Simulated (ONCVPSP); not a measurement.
**Pseudopotential generation for fluorine: ONCV, PBE**

Do these settings give a usable potential? It is generated, then checked for transferability, scattering, ghosts and hardness.

The numbers are computed with ONCVPSP 4.0.1.1 (patched build) (PBE, scalar-relativistic, spin-unpolarised reference atom).

## (1) Starting point

Typed settings, in words:

```json
{"element": "fluorine (F, Z = 9)", "type": "optimised norm-conserving Vanderbilt (ONCV)", "frozen core": "[He]", "valence charge": "7", "reference configuration": "2s2 2p5", "partial waves": "2s: rc 0.70 bohr, ncon 4, nbas 7, qcut 7.2 1/bohr, 2 projectors, debl 1 Ha; 2p: rc 0.85 bohr, ncon 4, nbas 7, qcut 9.9 1/bohr, 1 projector; d scattering state at 0.25 Ha: rc 0.85 bohr, ncon 4, nbas 8, qcut 11.8 1/bohr, 2 projectors, debl 2.5 Ha", "local potential": "polynomial inside 0.60 bohr (lpopt 5, dvloc0 2 Ha)", "core correction": "Teter function, fcfact 3.5, rcfact 1.45"}
```

The nodes and maxima of the atom's own shells, from an earlier all-electron run, set the scale for the radii.

All-electron outer shells of the reference configuration (PBE, scalar-relativistic, ld1.x):

```json
{"shell": "1s", "level (eV)": "-663.37", "outermost node (bohr)": "–", "outermost maximum (bohr)": "0.11"}
{"shell": "2s", "level (eV)": "-29.90", "outermost node (bohr)": "0.24", "outermost maximum (bohr)": "0.76"}
{"shell": "2p", "level (eV)": "-11.11", "outermost node (bohr)": "–", "outermost maximum (bohr)": "0.71"}
```

## (2) The generation run

The input, F.dat:

```
# ATOM AND REFERENCE CONFIGURATION
# atsym  z   nc   nv     iexc    psfile
  F 9.00    1    2        4      upf
#
#   n    l    f
    1    0    2.00
    2    0    2.00
    2    1    5.00
#
# PSEUDOPOTENTIAL AND OPTIMIZATION
# lmax
    2
#
#   l,   rc,      ep,       ncon, nbas, qcut
    0    0.70    0.00    4    7    7.20
    1    0.85    0.00    4    7    9.90
    2    0.85    0.25    4    8   11.80
#
# LOCAL POTENTIAL
# lloc, lpopt,  rc(5),   dvloc0
    4    5    0.60    2.00
#
# VANDERBILT-KLEINMAN-BYLANDER PROJECTORs
# l, nproj, debl
    0    2    1.00
    1    1    1.30
    2    2    2.50
#
# MODEL CORE CHARGE
# icmod, fcfact, rcfact
    3    3.50    1.45
#
# LOG DERIVATIVE ANALYSIS
# epsh1, epsh2, depsh
   -3.00    5.00    0.02
#
# OUTPUT GRID
# rlmax, drl
    6.00    0.01
#
# TEST CONFIGURATIONS
# ncnf
    4
# nvcnf
#   n    l    f
    2
    2    0    2.00
    2    1    4.00
#
    2
    2    0    2.00
    2    1    3.00
#
    2
    2    0    2.00
    2    1    2.00
#
    2
    2    0    2.00
    2    1    4.50
#
```

Launch:

```console
$ oncvpsp.x < F.dat > F.out
```

Output in F.out (without the consistency checks and plot data):

```text
ONCVPSP  (Optimized Norm-Conservinng Vanderbilt PSeudopotential)
scalar-relativistic version 4.0.1.1, modified

#   n    l    f        energy (Ha)
    1    0    2.00    -2.4378532E+01
    2    0    2.00    -1.0987895E+00
    2    1    5.00    -4.0834358E-01

Reference configufation results
  iterations    20
  all-electron total energy (Ha)   -9.97443626D+01

Begin loop to  construct optimized pseudo wave functions
and semi-local pseudopoentials for all angular momenta

WARNING wellstate: negative energy specified for n= 3 l=  0
WARNING scattering state with energy  0.25000000
WARNING will be used for the first projector

   Wellstate for l =  0  n =  3
     eigenvalue =   0.2500
     asymptotic potential =   0.7500
     half-point radius =  4.6720

Calculating optimized projector #   1

 for l=   0

    Fraction of norm inside rc  0.270631
    Optimizing pswf for qcut=   7.18 a_B^-1,  ecut=  25.75 Ha
    Residual kinetic energy error=  3.16D-02 Ha

    Energy error per electron        Cutoff
         Ha          eV             Ha
         0.01000     0.27211       42.73
         0.00100     0.02721      203.75
         0.00010     0.00272      250.12
         0.00001     0.00027      335.19

Calculating optimized projector #   2

 for l=   0

    Fraction of norm inside rc  0.029509
    Optimizing pswf for qcut=   7.18 a_B^-1,  ecut=  25.75 Ha
    Residual kinetic energy error=  4.27D-03 Ha

    Energy error per electron        Cutoff
         Ha          eV             Ha
         0.01000     0.27211       16.89
         0.00100     0.02721       40.19
         0.00010     0.00272      189.31
         0.00001     0.00027      345.67

Calculating optimized projector #   1

 for l=   1

    Fraction of norm inside rc  0.418526
    Optimizing pswf for qcut=   9.92 a_B^-1,  ecut=  49.17 Ha
    Residual kinetic energy error=  6.03D-03 Ha

    Energy error per electron        Cutoff
         Ha          eV             Ha
         0.01000     0.27211       45.35
         0.00100     0.02721      150.16
         0.00010     0.00272      201.10
         0.00001     0.00027      269.46

   Wellstate for l =  2  n =  3
     eigenvalue =   0.2500
     asymptotic potential =   0.7500
     half-point radius =  9.5494

   Wellstate for l =  2  n =  4
     eigenvalue =   2.7500
     asymptotic potential =   3.2500
     half-point radius =  2.8109

Calculating optimized projector #   1

 for l=   2

    Fraction of norm inside rc  0.000150
    Optimizing pswf for qcut=  11.78 a_B^-1,  ecut=  69.41 Ha
    Residual kinetic energy error=  2.46D-08 Ha

    Energy error per electron        Cutoff
         Ha          eV             Ha
         0.01000     0.27211        0.77
         0.00100     0.02721        2.36
         0.00010     0.00272        9.35
         0.00001     0.00027       23.65

Calculating optimized projector #   2

 for l=   2

    Fraction of norm inside rc  0.033541
    Optimizing pswf for qcut=  11.78 a_B^-1,  ecut=  69.41 Ha
    Residual kinetic energy error=  1.15D-05 Ha

    Energy error per electron        Cutoff
         Ha          eV             Ha
         0.01000     0.27211       17.80
         0.00100     0.02721       35.60
         0.00010     0.00272       54.35
         0.00001     0.00027       70.34

Construct Vanderbilt / Kleinmman-Bylander projectors

B matrix Hermiticity error, ll=   0
   1   2    5.8168E-05

  Orthonormal projector coefficients  1.4299E+03  1.1133E+01

B matrix Hermiticity error, ll=   2
   1   2    1.3223E-06

  Orthonormal projector coefficients -8.0446E+00 -9.6289E-01

Model core correction analysis
  based on d2Exc/dn_idn_j

d2excae - all-electron derivatives

   -5.476619D-02   -4.676711D-02
   -4.676877D-02   -4.516663D-02

d2excps - pseudofunction derivatives with no core correction

   -5.357747D-02   -4.843747D-02
   -4.843848D-02   -4.721520D-02

rms 2nd derivative error    1.672405E-03

rmatch, rhocmatch    0.3218   20.4701

Teter function model core charge with specified parameters

d2excps - pseudofunction derivatives with core correction

   -5.330998D-02   -4.798797D-02
   -4.798921D-02   -4.663706D-02

rms 2nd derivative error    1.347471E-03

Pseudoatom total energy  -24.105465

Diagnostic tests using Vanderbilt-Kleinman-Bylander pseudopotentials
  1 or more projectors used as specified by nproj input data

   l    rcore       rmatch      e in        delta e   norm test  slope test

   0   0.7004018   0.7216675  -1.0987895  -0.0000293   1.0000622   0.9999413
   0   0.7004018   0.7216675   0.2500000   0.0000299   1.0002381   1.0002381

   1   0.8532584   0.8791652  -0.4083436  -0.0000116   0.9999992   1.0000347

   2   0.8532584   0.8791652   0.2500000   0.0000061   1.0000929   1.0000929
   2   0.8532584   0.8791652   2.7500000   0.0000524   1.0001406   1.0001406

 Testing for bound ghosts
   n   l    E NL Schr. Eq   E Basis Diag.   E Cutoff

   1   0       -1.098819       -0.983860    379.82

   2   1       -0.408355       -0.343824    210.55

 Testing for highly-localized positive-energy ghosts
       l    <radius>/rc     E Basis Diag.   E Cutoff

       0        0.312970     1658.055736    379.82  WARNING - GHOST(+)

Test configuration 0

   n   l     f        eae           eps        diff
   1   0  2.0000  -24.37853201
   2   0  2.0000   -1.09878951   -1.09881876   -2.93D-05
   2   1  5.0000   -0.40834358   -0.40835518   -1.16D-05

    Total energies and differences
      AE_ref= -9.97443626D+01  AE_tst= -9.97443626D+01  dif=  0.00D+00
      PS_ref= -2.41054655D+01  PS_tst= -2.41054655D+01  dif= -2.13D-14
      PSP excitation error=  2.13D-14

Test configuration 1

   n   l     f        eae           eps        diff
   1   0  2.0000  -25.14104769
   2   0  2.0000   -1.74146106   -1.74198867   -5.28D-04
   2   1  4.0000   -1.04032161   -1.04002221    2.99D-04

    Total energies and differences
      AE_ref= -9.97443626D+01  AE_tst= -9.90317940D+01  dif=  7.13D-01
      PS_ref= -2.41054655D+01  PS_tst= -2.33929285D+01  dif=  7.13D-01
      PSP excitation error=  3.16D-05

Test configuration 2

   n   l     f        eae           eps        diff
   1   0  2.0000  -26.10145694
   2   0  2.0000   -2.49865894   -2.49934794   -6.89D-04
   2   1  3.0000   -1.80083139   -1.79859445    2.24D-03

    Total energies and differences
      AE_ref= -9.97443626D+01  AE_tst= -9.76211871D+01  dif=  2.12D+00
      PS_ref= -2.41054655D+01  PS_tst= -2.19833046D+01  dif=  2.12D+00
      PSP excitation error=  1.01D-03

Test configuration 3

   n   l     f        eae           eps        diff
   1   0  2.0000  -27.24451375
   2   0  2.0000   -3.35182559   -3.35099498    8.31D-04
   2   1  2.0000   -2.67390524   -2.66551454    8.39D-03

    Total energies and differences
      AE_ref= -9.97443626D+01  AE_tst= -9.53928083D+01  dif=  4.35D+00
      PS_ref= -2.41054655D+01  PS_tst= -1.97596462D+01  dif=  4.35D+00
      PSP excitation error=  5.74D-03

Test configuration 4

   n   l     f        eae           eps        diff
   1   0  2.0000  -24.73357002
   2   0  2.0000   -1.40406893   -1.40433750   -2.69D-04
   2   1  4.5000   -0.70677430   -0.70672966    4.46D-05

    Total energies and differences
      AE_ref= -9.97443626D+01  AE_tst= -9.94671589D+01  dif=  2.77D-01
      PS_ref= -2.41054655D+01  PS_tst= -2.38282446D+01  dif=  2.77D-01
      PSP excitation error= -1.72D-05
```

Wall time 4.4 s (1 thread of Neoverse-N1, shared host).

The projector energies used in the s channel were -1.099, 0.250 Ha; the program set a typed value aside.

Partial waves on a coarse radial grid (AE all-electron, PS pseudo):

| r (bohr) | 2s AE | 2s PS |
| --- | --- | --- |
| 0.042 | -0.3464 | 0.0512 |
| 0.085 | -0.4504 | 0.1074 |
| 0.128 | -0.4067 | 0.1690 |
| 0.170 | -0.2859 | 0.2329 |
| 0.212 | -0.1277 | 0.2978 |
| 0.255 | 0.0473 | 0.3633 |
| 0.298 | 0.2194 | 0.4289 |
| 0.340 | 0.3758 | 0.4964 |
| 0.382 | 0.5158 | 0.5704 |
| 0.425 | 0.6402 | 0.6534 |
| 0.467 | 0.7427 | 0.7375 |
| 0.510 | 0.8287 | 0.8199 |
| 0.552 | 0.8952 | 0.8895 |
| 0.595 | 0.9472 | 0.9451 |
| 0.638 | 0.9844 | 0.9840 |
| 0.680 | 1.0084 | 1.0083 |
| 0.722 | 1.0215 | 1.0215 |
| 0.765 | 1.0256 | 1.0256 |
| 0.807 | 1.0219 | 1.0218 |
| 0.850 | 1.0115 | 1.0114 |
| 0.892 | 0.9959 | 0.9958 |
| 0.935 | 0.9756 | 0.9755 |
| 0.977 | 0.9523 | 0.9522 |
| 1.020 | 0.9257 | 0.9256 |
| 1.062 | 0.8977 | 0.8976 |
| 1.105 | 0.8675 | 0.8675 |

Densities times 4π (e/bohr³); a dash where the program caps the true core:

| r (bohr) | pseudo valence | true core | model core |
| --- | --- | --- | --- |
| 0.042 | 3.537 | – | 69.82 |
| 0.128 | 8.09 | – | 56.37 |
| 0.212 | 13.99 | – | 36.8 |
| 0.298 | 18.83 | 30.6 | 18.64 |
| 0.382 | 21.42 | 7.55 | 7.277 |
| 0.467 | 21.39 | 1.881 | 1.985 |
| 0.552 | 18.89 | 0.4758 | 0.3241 |
| 0.638 | 15.22 | 0.1196 | 0.01728 |
| 0.722 | 11.96 | 0.03148 | 0.0004581 |
| 0.807 | 9.36 | 0.008243 | 0.001246 |
| 0.892 | 7.274 | 0.002167 | 0.0001082 |
| 0.977 | 5.607 | 0.0005765 | 4.06e-05 |
| 1.062 | 4.301 | 0.0001545 | 5.015e-05 |

## (3) The configuration tests of the same run

Excitation and ionisation energies from 2s2 2p5, with the error of the potential.

| valence configuration | charge | ΔE all-electron (eV) | error AE − PS (meV) |
| --- | --- | --- | --- |
| 2s2 2p4 | +1 | 19.390 | +0.9 |
| 2s2 2p3 | +2 | 57.774 | +27 |
| 2s2 2p2 | +3 | 118.412 | +156 |
| 2s2 2p4.5 | +0.5 | 7.543 | -0.5 |

## (4) Scattering by logarithmic derivatives

Taken from the files of the generation run. The phase is arctan(r·R′/R) of the radial function R, unwrapped, with energies in Ha. A pole is an energy at which the radial function vanishes at the test radius. The pseudo phase is shifted by a multiple of π to meet the all-electron one at the reference energy. Levels narrower than the energy grid can be missing from the poles. The last column is the largest difference on the grid between −0.5 and +0.5 Ha.

| channel | radius (bohr) | reference (Ha) | poles AE | poles PS | window around the reference with phases within 0.05 rad (Ha) | largest difference near zero (rad) |
| --- | --- | --- | --- | --- | --- | --- |
| s | 0.71 | -1.10 | none | none | the whole range | 0.000 |
| p | 0.86 | -0.41 | 3.72 | 3.85 | the whole range | 0.001 |
| d | 0.86 | 0.25 | none | none | the whole range | 0.000 |

Phases (rad) along the scan:

| E (Ha) | p AE | p PS | d AE | d PS |
| --- | --- | --- | --- | --- |
| -2.98 | 0.377 | 0.382 | 1.079 | 1.079 |
| -2.54 | 0.179 | 0.183 | 1.055 | 1.055 |
| -2.10 | -0.056 | -0.052 | 1.028 | 1.028 |
| -1.66 | -0.309 | -0.307 | 0.998 | 0.998 |
| -1.22 | -0.552 | -0.551 | 0.963 | 0.963 |
| -0.78 | -0.762 | -0.762 | 0.923 | 0.923 |
| -0.34 | -0.933 | -0.933 | 0.877 | 0.877 |
| 0.10 | -1.069 | -1.068 | 0.823 | 0.823 |
| 0.54 | -1.176 | -1.175 | 0.760 | 0.760 |
| 0.98 | -1.262 | -1.260 | 0.686 | 0.686 |
| 1.42 | -1.333 | -1.330 | 0.598 | 0.598 |
| 1.86 | -1.392 | -1.388 | 0.494 | 0.494 |
| 2.30 | -1.443 | -1.438 | 0.372 | 0.372 |
| 2.74 | -1.487 | -1.481 | 0.231 | 0.231 |
| 3.18 | -1.527 | -1.519 | 0.072 | 0.072 |
| 3.62 | -1.563 | -1.554 | -0.098 | -0.098 |
| 4.06 | -1.597 | -1.586 | -0.271 | -0.271 |
| 4.50 | -1.630 | -1.616 | -0.437 | -0.437 |
| 4.94 | -1.662 | -1.645 | -0.588 | -0.588 |

## (5) Convergence and ghost test

Read off the output, the cutoffs (Ha) at which the residual kinetic energy of the hardest occupied pseudo-wave falls to 1 and 0.1 mHa per electron: 204 Ha and 250 Ha.

The program's own ghost test: no bound ghost flagged; GHOST(+) flagged for s at 45118.0 eV.

Cutoff (Ha) at which the first wave of each channel reaches a given error (Ha per electron):

| error | s | p | d |
| --- | --- | --- | --- |
| 1.0e-02 | 42.7 | 45.3 | 0.8 |
| 3.2e-03 | 151.2 | 57.5 | 1.1 |
| 1.0e-03 | 203.7 | 150.2 | 2.4 |
| 3.2e-04 | 230.2 | 181.9 | 5.0 |
| 1.0e-04 | 250.1 | 201.1 | 9.4 |
| 3.2e-05 | 268.0 | 215.6 | 15.5 |
| 1.0e-05 | 335.2 | 269.5 | 23.6 |

## (6) Outcome

| quantity | value |
| --- | --- |
| cutoffs for 1 and 0.1 mHa per electron, occupied waves | 204 Ha and 250 Ha |
| bound ghosts | none found |
| GHOST(+) flags | none at low energy (1 near or above the test basis's cutoff) |
| largest test error (AE − PS) | +156 meV, for 2s2 2p2 |
| largest phase difference near zero energy, channels read | 0.001 rad |
| rms error of d²Exc/dn², without and with the model core | 1.67 and 1.35 mHa |
| projector energies reset by the program | s: -1.099, 0.250 Ha |

**Reading.** The worst unpolarised test, 2s2 2p2, is off by 156 meV on 118.4 eV; by total energies transferability rates as fair for so large an energy. That test lies far up in energy; among those under 40 eV, nearer to bonding, the largest error is 0.9 meV. By its cutoff, 204 Ha for the looser tolerance, it is very hard. At the looser tolerance the 2s wave is the slowest; 2p needs 150 Ha. The program's ghost test flags no bound state. Near zero energy the phases of the channels with partial waves agree within 0.001 rad.
